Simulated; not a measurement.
# SiBTeH5O2: two torsions

The runs use an electronic-structure code; RKS BHLYP-D4/def2-SVP.

## 1. The starting structure

SMILES `BO[SiH](O)[TeH]`, 10 atoms, charge 0, spin multiplicity 1.

Atoms are counted from 1 here; the program's logs count them from 0.

Bond lengths: B1–O2 1.354 Å, B1–H6 1.228 Å, B1–H7 1.218 Å, O2–Si3 1.702 Å, Si3–O4 1.665 Å, Si3–Te5 2.524 Å, Si3–H8 1.490 Å, O4–H9 0.975 Å, Te5–H10 1.685 Å. Angles: O2–B1–H6 120.3°, O2–B1–H7 118.2°, H6–B1–H7 121.5°, B1–O2–Si3 133.1°, O2–Si3–O4 110.6°, O2–Si3–Te5 106.3°, O2–Si3–H8 106.8°, O4–Si3–Te5 112.5°, O4–Si3–H8 105.2°, Te5–Si3–H8 115.4°, Si3–O4–H9 115.0°, Si3–Te5–H10 87.6°.

As a file:

```xyz
10

B    -0.5034    1.3989    1.4655
O    -0.8128    0.1684    0.9916
Si   -0.3658   -0.6823   -0.4129
O     0.3378   -2.1382   -0.0160
Te    1.2019    0.8300   -1.6881
H     0.2599    2.1300    0.8402
H    -0.9989    1.7507    2.5209
H    -1.6284   -1.0378   -1.1205
H     1.2684   -2.0822    0.2683
H     1.3243   -0.3886   -2.8459
```

This geometry comes from a loose relaxation at PBE in a small basis, which is not shown.

## 3. Plan of the scan

- dihedral B1–O2–Si3–O4: 8 values from −180 to 135 °, periodic
- dihedral H6–B1–O2–Si3: 8 values from −180 to 135 °, periodic

Energies count from the relaxed molecule at the same level. Points are written as (first, second).

(The set-up runs are not shown.)

## 4. Grid point (135°, 0°)

Input file input.yaml:

```yaml
crystal:
  periodic: [false, false, false]
  atoms:
    - { symbol: B, position_ang: [-0.488226, 1.38471, 1.485368] }
    - { symbol: O, position_ang: [-0.683273, 0.152917, 0.99577] }
    - { symbol: Si, position_ang: [-0.30631, -0.647915, -0.408134] }
    - { symbol: O, position_ang: [0.270982, -2.123554, -0.003732] }
    - { symbol: Te, position_ang: [1.223328, 0.799887, -1.764575] }
    - { symbol: H, position_ang: [0.095983, 2.225505, 0.847514] }
    - { symbol: H, position_ang: [-0.995187, 1.676573, 2.532044] }
    - { symbol: H, position_ang: [-1.561815, -0.986569, -1.080818] }
    - { symbol: H, position_ang: [1.184644, -2.105602, 0.270741] }
    - { symbol: H, position_ang: [1.342974, -0.427153, -2.871179] }
basis:
  gaussian: { orbitals: def2-SVP }
hamiltonian:
  xc: { name: BHLYP }
  dispersion: d4
output:
  forces: true
relax:
  f_tol: 0.02
  max_steps: 50
  escape_saddle: false
  constraints: [{ sites: [0, 1, 2, 3] }, { sites: [5, 0, 1, 2] }]
scf:
  lower_state_search: "off"
```

Command:

```
$ dft run input.yaml --threads 1 --pin off --max-ram 2560MiB --backend cpu --events-out ev --progress --plain --runs-dir out
```

**Question.** How long does this run take on 1 thread of Arm Neoverse V1, shared host, and how much memory does it need?

About 34 s, with a peak of 0.23 GiB.
